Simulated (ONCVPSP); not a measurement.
# An ONCV potential for F, from input to tests

Do these settings give a usable potential? It is generated, then checked for transferability, scattering, ghosts and hardness.

The numbers are computed with ONCVPSP 4.0.1.1 (patched build) (PBE, scalar-relativistic, spin-unpolarised reference atom).

### Step 1. Starting point

Typed settings, in words:

| Property | Result |
| --- | --- |
| element | fluorine (F, Z = 9) |
| type | optimised norm-conserving Vanderbilt (ONCV) |
| frozen core | [He] |
| valence charge | 7 |
| reference configuration | 2s2 2p4 (charge +1) |
| partial waves | 2s: rc 0.75 bohr, ncon 4, nbas 7, qcut 8.9 1/bohr, 2 projectors, debl 2.5 Ha; 2p: rc 1.15 bohr, ncon 4, nbas 9, qcut 12 1/bohr, 3 projectors, debl 3.5 Ha; d scattering state at 0.42 Ha: rc 0.90 bohr, ncon 4, nbas 9, qcut 12.7 1/bohr, 2 projectors, debl 3 Ha |
| local potential | polynomial inside 0.55 bohr (lpopt 5, dvloc0 0 Ha) |
| core correction | Teter function, fcfact 3.5, rcfact 1.35 |

The nodes and maxima of the atom's own shells, from an earlier all-electron run, set the scale for the radii.

All-electron outer shells of the reference configuration (PBE, scalar-relativistic, ld1.x):

| shell | level (eV) | outermost node (bohr) | outermost maximum (bohr) |
| --- | --- | --- | --- |
| 1s | -684.12 | – | 0.11 |
| 2s | -47.39 | 0.24 | 0.75 |
| 2p | -28.31 | – | 0.68 |

### Step 2. Generation

The input, F.dat:

```
# ATOM AND REFERENCE CONFIGURATION
# atsym  z   nc   nv     iexc    psfile
  F 9.00    1    2        4      upf
#
#   n    l    f
    1    0    2.00
    2    0    2.00
    2    1    4.00
#
# PSEUDOPOTENTIAL AND OPTIMIZATION
# lmax
    2
#
#   l,   rc,      ep,       ncon, nbas, qcut
    0    0.75    0.00    4    7    8.90
    1    1.15    0.00    4    9   12.00
    2    0.90    0.42    4    9   12.70
#
# LOCAL POTENTIAL
# lloc, lpopt,  rc(5),   dvloc0
    4    5    0.55    0.00
#
# VANDERBILT-KLEINMAN-BYLANDER PROJECTORs
# l, nproj, debl
    0    2    2.50
    1    3    3.50
    2    2    3.00
#
# MODEL CORE CHARGE
# icmod, fcfact, rcfact
    3    3.50    1.35
#
# LOG DERIVATIVE ANALYSIS
# epsh1, epsh2, depsh
   -3.00    5.00    0.02
#
# OUTPUT GRID
# rlmax, drl
    6.00    0.01
#
# TEST CONFIGURATIONS
# ncnf
    4
# nvcnf
#   n    l    f
    2
    2    0    2.00
    2    1    5.00
#
    2
    2    0    2.00
    2    1    3.00
#
    2
    2    0    2.00
    2    1    2.00
#
    2
    2    0    2.00
    2    1    1.00
#
```

Command:

```bash
oncvpsp.x < F.dat > F.out
```

Output in F.out (without the consistency checks and plot data):

```text
ONCVPSP  (Optimized Norm-Conservinng Vanderbilt PSeudopotential)
scalar-relativistic version 4.0.1.1, modified

#   n    l    f        energy (Ha)
    1    0    2.00    -2.5141048E+01
    2    0    2.00    -1.7414611E+00
    2    1    4.00    -1.0403216E+00

Reference configufation results
  iterations    23
  all-electron total energy (Ha)   -9.90317940D+01

Begin loop to  construct optimized pseudo wave functions
and semi-local pseudopoentials for all angular momenta

   Wellstate for l =  0  n =  3
     eigenvalue =   0.7585
     asymptotic potential =   1.2585
     half-point radius =  1.7725

Calculating optimized projector #   1

 for l=   0

    Fraction of norm inside rc  0.347800
    Optimizing pswf for qcut=   8.91 a_B^-1,  ecut=  39.66 Ha
    Residual kinetic energy error=  5.28D-03 Ha

    Energy error per electron        Cutoff
         Ha          eV             Ha
         0.01000     0.27211       34.77
         0.00100     0.02721      107.01
         0.00010     0.00272      203.72
         0.00001     0.00027      238.63

Calculating optimized projector #   2

 for l=   0

    Fraction of norm inside rc  0.064295
    Optimizing pswf for qcut=   8.91 a_B^-1,  ecut=  39.66 Ha
    Residual kinetic energy error=  1.66D-03 Ha

    Energy error per electron        Cutoff
         Ha          eV             Ha
         0.01000     0.27211       26.56
         0.00100     0.02721       43.32
         0.00010     0.00272      145.92
         0.00001     0.00027      293.43

   Wellstate for l =  1  n =  4
     eigenvalue =   2.4597
     asymptotic potential =   2.9597
     half-point radius =  2.5973

   Wellstate for l =  1  n =  5
     eigenvalue =   5.9597
     asymptotic potential =   6.4597
     half-point radius =  2.4224

Calculating optimized projector #   1

 for l=   1

    Fraction of norm inside rc  0.694697
    Optimizing pswf for qcut=  12.01 a_B^-1,  ecut=  72.15 Ha
    Residual kinetic energy error=  1.34D-06 Ha

    Energy error per electron        Cutoff
         Ha          eV             Ha
         0.01000     0.27211       39.43
         0.00100     0.02721       50.31
         0.00010     0.00272       59.24
         0.00001     0.00027       66.09

Calculating optimized projector #   2

 for l=   1

    Fraction of norm inside rc  0.068861
    Optimizing pswf for qcut=  12.01 a_B^-1,  ecut=  72.15 Ha
    Residual kinetic energy error=  4.43D-06 Ha

    Energy error per electron        Cutoff
         Ha          eV             Ha
         0.01000     0.27211       37.81
         0.00100     0.02721       50.80
         0.00010     0.00272       61.21
         0.00001     0.00027       69.32

Calculating optimized projector #   3

 for l=   1

    Fraction of norm inside rc  0.071672
    Optimizing pswf for qcut=  12.01 a_B^-1,  ecut=  72.15 Ha
    Residual kinetic energy error=  2.53D-05 Ha

    Energy error per electron        Cutoff
         Ha          eV             Ha
         0.01000     0.27211       43.52
         0.00100     0.02721       56.79
         0.00010     0.00272       67.03
         0.00001     0.00027       77.66

   Wellstate for l =  2  n =  3
     eigenvalue =   0.4200
     asymptotic potential =   0.9200
     half-point radius =  3.2856

   Wellstate for l =  2  n =  4
     eigenvalue =   3.4200
     asymptotic potential =   3.9200
     half-point radius =  2.1394

Calculating optimized projector #   1

 for l=   2

    Fraction of norm inside rc  0.009098
    Optimizing pswf for qcut=  12.70 a_B^-1,  ecut=  80.64 Ha
    Residual kinetic energy error=  1.67D-07 Ha

    Energy error per electron        Cutoff
         Ha          eV             Ha
         0.01000     0.27211        7.45
         0.00100     0.02721       19.77
         0.00010     0.00272       37.46
         0.00001     0.00027       55.03

Calculating optimized projector #   2

 for l=   2

    Fraction of norm inside rc  0.069177
    Optimizing pswf for qcut=  12.70 a_B^-1,  ecut=  80.64 Ha
    Residual kinetic energy error=  4.13D-06 Ha

    Energy error per electron        Cutoff
         Ha          eV             Ha
         0.01000     0.27211       24.54
         0.00100     0.02721       43.13
         0.00010     0.00272       61.14
         0.00001     0.00027       75.58

Construct Vanderbilt / Kleinmman-Bylander projectors

B matrix Hermiticity error, ll=   0
   1   2    1.7534E-04

  Orthonormal projector coefficients  2.6102E+01  8.4447E+00

B matrix Hermiticity error, ll=   1
   1   2   -1.9187E-04
   1   3    2.3166E-04
   2   3    1.1415E-04

  Orthonormal projector coefficients -1.4045E+01 -2.8576E+00 -1.5660E+00

B matrix Hermiticity error, ll=   2
   1   2    2.0914E-05

  Orthonormal projector coefficients -3.1169E+00 -1.1100E+00

Model core correction analysis
  based on d2Exc/dn_idn_j

d2excae - all-electron derivatives

   -6.172679D-02   -5.486345D-02
   -5.486557D-02   -5.510202D-02

d2excps - pseudofunction derivatives with no core correction

   -5.975963D-02   -5.735010D-02
   -5.735074D-02   -5.762626D-02

rms 2nd derivative error    2.377025E-03

rmatch, rhocmatch    0.3276   18.5692

Teter function model core charge with specified parameters

d2excps - pseudofunction derivatives with core correction

   -5.948758D-02   -5.704249D-02
   -5.704329D-02   -5.743697D-02

rms 2nd derivative error    2.233650E-03

Pseudoatom total energy  -23.327825

Diagnostic tests using Vanderbilt-Kleinman-Bylander pseudopotentials
  1 or more projectors used as specified by nproj input data

   l    rcore       rmatch      e in        delta e   norm test  slope test

   0   0.7525286   0.7753770  -1.7414611  -0.0000353   1.0000706   1.0003291
   0   0.7525286   0.7753770   0.7585389   0.0000271   1.0002571   1.0002571

   1   1.1507464   1.1856856  -1.0403216  -0.0000488   1.0000486   1.0000182
   1   1.1507464   1.1856856   2.4596784   0.0000224   1.0002107   1.0002107
   1   1.1507464   1.1856856   5.9596784  -0.0001596   1.0004616   1.0004616

   2   0.9004558   0.9277956   0.4200000  -0.0000076   1.0001061   1.0001061
   2   0.9004558   0.9277956   3.4200000   0.0000068   1.0001945   1.0001945

 Testing for bound ghosts
   n   l    E NL Schr. Eq   E Basis Diag.   E Cutoff

   1   0       -1.741496       -1.684157    329.51

   2   1       -1.040370       -1.035788    377.21

   3   2       -0.063435        1.078659    542.31

 Testing for highly-localized positive-energy ghosts
       l    <radius>/rc     E Basis Diag.   E Cutoff

Test configuration 0

   n   l     f        eae           eps        diff
   1   0  2.0000  -25.14104769
   2   0  2.0000   -1.74146106   -1.74149633   -3.53D-05
   2   1  4.0000   -1.04032161   -1.04037037   -4.88D-05

    Total energies and differences
      AE_ref= -9.90317940D+01  AE_tst= -9.90317940D+01  dif=  0.00D+00
      PS_ref= -2.33278253D+01  PS_tst= -2.33278253D+01  dif= -1.07D-14
      PSP excitation error=  1.07D-14

Test configuration 1

   n   l     f        eae           eps        diff
   1   0  2.0000  -24.37853201
   2   0  2.0000   -1.09878951   -1.09804425    7.45D-04
   2   1  5.0000   -0.40834358   -0.40886612   -5.23D-04

    Total energies and differences
      AE_ref= -9.90317940D+01  AE_tst= -9.97443626D+01  dif= -7.13D-01
      PS_ref= -2.33278253D+01  PS_tst= -2.40408819D+01  dif= -7.13D-01
      PSP excitation error=  4.88D-04

Test configuration 2

   n   l     f        eae           eps        diff
   1   0  2.0000  -26.10145694
   2   0  2.0000   -2.49865894   -2.49836307    2.96D-04
   2   1  3.0000   -1.80083139   -1.79726444    3.57D-03

    Total energies and differences
      AE_ref= -9.90317940D+01  AE_tst= -9.76211871D+01  dif=  1.41D+00
      PS_ref= -2.33278253D+01  PS_tst= -2.19185309D+01  dif=  1.41D+00
      PSP excitation error=  1.31D-03

Test configuration 3

   n   l     f        eae           eps        diff
   1   0  2.0000  -27.24451375
   2   0  2.0000   -3.35182559   -3.34819855    3.63D-03
   2   1  2.0000   -2.67390524   -2.66022228    1.37D-02

    Total energies and differences
      AE_ref= -9.90317940D+01  AE_tst= -9.53928083D+01  dif=  3.64D+00
      PS_ref= -2.33278253D+01  PS_tst= -1.96979685D+01  dif=  3.63D+00
      PSP excitation error=  9.13D-03

Test configuration 4

   n   l     f        eae           eps        diff
   1   0  2.0000  -28.56075320
   2   0  2.0000   -4.28883443   -4.27576444    1.31D-02
   2   1  1.0000   -3.64869436   -3.61307679    3.56D-02

    Total energies and differences
      AE_ref= -9.90317940D+01  AE_tst= -9.22396581D+01  dif=  6.79D+00
      PS_ref= -2.33278253D+01  PS_tst= -1.65680727D+01  dif=  6.76D+00
      PSP excitation error=  3.24D-02
```

Wall time 6.8 s (1 thread of Neoverse-N1, shared host).

All-electron and pseudo partial waves u(r) = r·R(r), from the program's wave files:

| r (bohr) | 2p AE | 2p PS |
| --- | --- | --- |
| 0.057 | 0.0589 | 0.0256 |
| 0.115 | 0.1873 | 0.1002 |
| 0.172 | 0.3338 | 0.2123 |
| 0.230 | 0.4789 | 0.3520 |
| 0.288 | 0.6076 | 0.5020 |
| 0.345 | 0.7138 | 0.6446 |
| 0.402 | 0.7991 | 0.7701 |
| 0.460 | 0.8656 | 0.8723 |
| 0.518 | 0.9129 | 0.9445 |
| 0.575 | 0.9427 | 0.9870 |
| 0.632 | 0.9585 | 1.0049 |
| 0.690 | 0.9623 | 1.0029 |
| 0.747 | 0.9563 | 0.9872 |
| 0.805 | 0.9422 | 0.9623 |
| 0.862 | 0.9222 | 0.9333 |
| 0.920 | 0.8970 | 0.9019 |
| 0.977 | 0.8687 | 0.8703 |
| 1.035 | 0.8373 | 0.8376 |
| 1.092 | 0.8047 | 0.8047 |
| 1.150 | 0.7705 | 0.7705 |
| 1.208 | 0.7357 | 0.7357 |
| 1.265 | 0.7014 | 0.7014 |
| 1.322 | 0.6674 | 0.6673 |
| 1.380 | 0.6333 | 0.6332 |
| 1.438 | 0.5999 | 0.5999 |
| 1.495 | 0.5681 | 0.5680 |

Densities times 4π (e/bohr³); a dash where the program caps the true core:

| r (bohr) | pseudo valence | true core | model core |
| --- | --- | --- | --- |
| 0.057 | 3.631 | – | 61.64 |
| 0.172 | 9.635 | – | 40 |
| 0.288 | 16.54 | 36.18 | 15.99 |
| 0.402 | 19.81 | 5.445 | 3.654 |
| 0.518 | 18.88 | 0.819 | 0.3359 |
| 0.632 | 15.22 | 0.1308 | 0.002758 |
| 0.747 | 10.96 | 0.02106 | 0.001326 |
| 0.862 | 7.533 | 0.00343 | 2.857e-05 |
| 0.977 | 5.119 | 0.0005692 | 6.079e-05 |
| 1.092 | 3.466 | 9.561e-05 | 9.098e-07 |
| 1.208 | 2.325 | 1.591e-05 | 6.259e-06 |
| 1.322 | 1.566 | 2.784e-06 | 4.055e-08 |
| 1.438 | 1.045 | 4.751e-07 | 0 |

### Step 3. Transferability, from the output's test configurations

Energies count from the reference configuration 2s2 2p4; the error is all-electron less pseudo.

| valence configuration | charge | ΔE all-electron (eV) | error AE − PS (meV) |
| --- | --- | --- | --- |
| 2s2 2p5 | 0 | -19.390 | +13 |
| 2s2 2p3 | +2 | 38.385 | +36 |
| 2s2 2p2 | +3 | 99.022 | +248 |
| 2s2 2p1 | +4 | 184.824 | +882 |

### Step 4. Scattering by logarithmic derivatives

Taken from the files of the generation run. The phase is arctan(r·R′/R) of the radial function R, unwrapped, with energies in Ha. A pole is an energy at which the radial function vanishes at the test radius. The pseudo phase is shifted by a multiple of π to meet the all-electron one at the reference energy. Levels narrower than the energy grid can be missing from the poles. The last column is the largest difference on the grid between −0.5 and +0.5 Ha.

| channel | radius (bohr) | reference (Ha) | poles AE | poles PS | window around the reference with phases within 0.05 rad (Ha) | largest difference near zero (rad) |
| --- | --- | --- | --- | --- | --- | --- |
| s | 0.76 | -1.74 | none | none | the whole range | 0.000 |
| p | 1.16 | -1.04 | 0.43 | 0.43 | the whole range | 0.000 |
| d | 0.91 | 0.42 | none | none | the whole range | 0.000 |

Phases (rad) along the scan:

```csv
E (Ha),p AE,p PS,d AE,d PS
-2.98,0.688,0.688,1.056,1.056
-2.54,0.417,0.417,1.026,1.026
-2.10,-0.021,-0.021,0.991,0.991
-1.66,-0.554,-0.554,0.950,0.950
-1.22,-0.969,-0.969,0.903,0.903
-0.78,-1.226,-1.226,0.848,0.848
-0.34,-1.389,-1.389,0.781,0.781
0.10,-1.503,-1.503,0.702,0.702
0.54,-1.591,-1.591,0.606,0.606
0.98,-1.667,-1.667,0.490,0.490
1.42,-1.738,-1.738,0.351,0.351
1.86,-1.812,-1.812,0.188,0.188
2.30,-1.897,-1.897,0.006,0.006
2.74,-2.003,-2.003,-0.188,-0.188
3.18,-2.146,-2.146,-0.378,-0.378
3.62,-2.357,-2.357,-0.553,-0.553
4.06,-2.679,-2.679,-0.707,-0.707
4.50,-3.122,-3.122,-0.837,-0.837
4.94,-3.569,-3.569,-0.945,-0.945
```

### Step 5. Convergence and ghost test

From the same output: the cutoffs (Ha) at which the residual kinetic energy of the hardest occupied pseudo-wave falls to 1 and 0.1 mHa per electron are 107 Ha and 204 Ha.

The program's own ghost test: no bound ghost flagged; no localised positive-energy state flagged.

Cutoff (Ha) at which the first wave of each channel reaches a given error (Ha per electron):

```
  error      s     p     d
1.0e-02   34.8  39.4   7.4
3.2e-03   44.9  45.4  12.6
1.0e-03  107.0  50.3  19.8
3.2e-04  180.8  55.3  28.5
1.0e-04  203.7  59.2  37.5
3.2e-05  221.3  62.8  46.9
1.0e-05  238.6  66.1  55.0
```

### Step 6. Summary of results

| quantity | value |
| --- | --- |
| cutoffs for 1 and 0.1 mHa per electron, occupied waves | 107 Ha and 204 Ha |
| bound ghosts | none found |
| GHOST(+) flags | none at low energy |
| largest test error (AE − PS) | +882 meV, for 2s2 2p1 |
| largest phase difference near zero energy, channels read | 0.000 rad |
| rms error of d²Exc/dn², without and with the model core | 2.38 and 2.23 mHa |

In words: The worst unpolarised test, 2s2 2p1, is off by 882 meV on 184.8 eV; by total energies transferability rates as poor. That test lies far up in energy; among those under 40 eV, nearer to bonding, the largest error is 36 meV. By its cutoff, 107 Ha for the looser tolerance, it is very hard. At the looser tolerance the 2s wave is the slowest; 2p needs 50 Ha. The program's ghost test flags no bound state. Near zero energy the phases of the channels with partial waves agree within 0.001 rad.
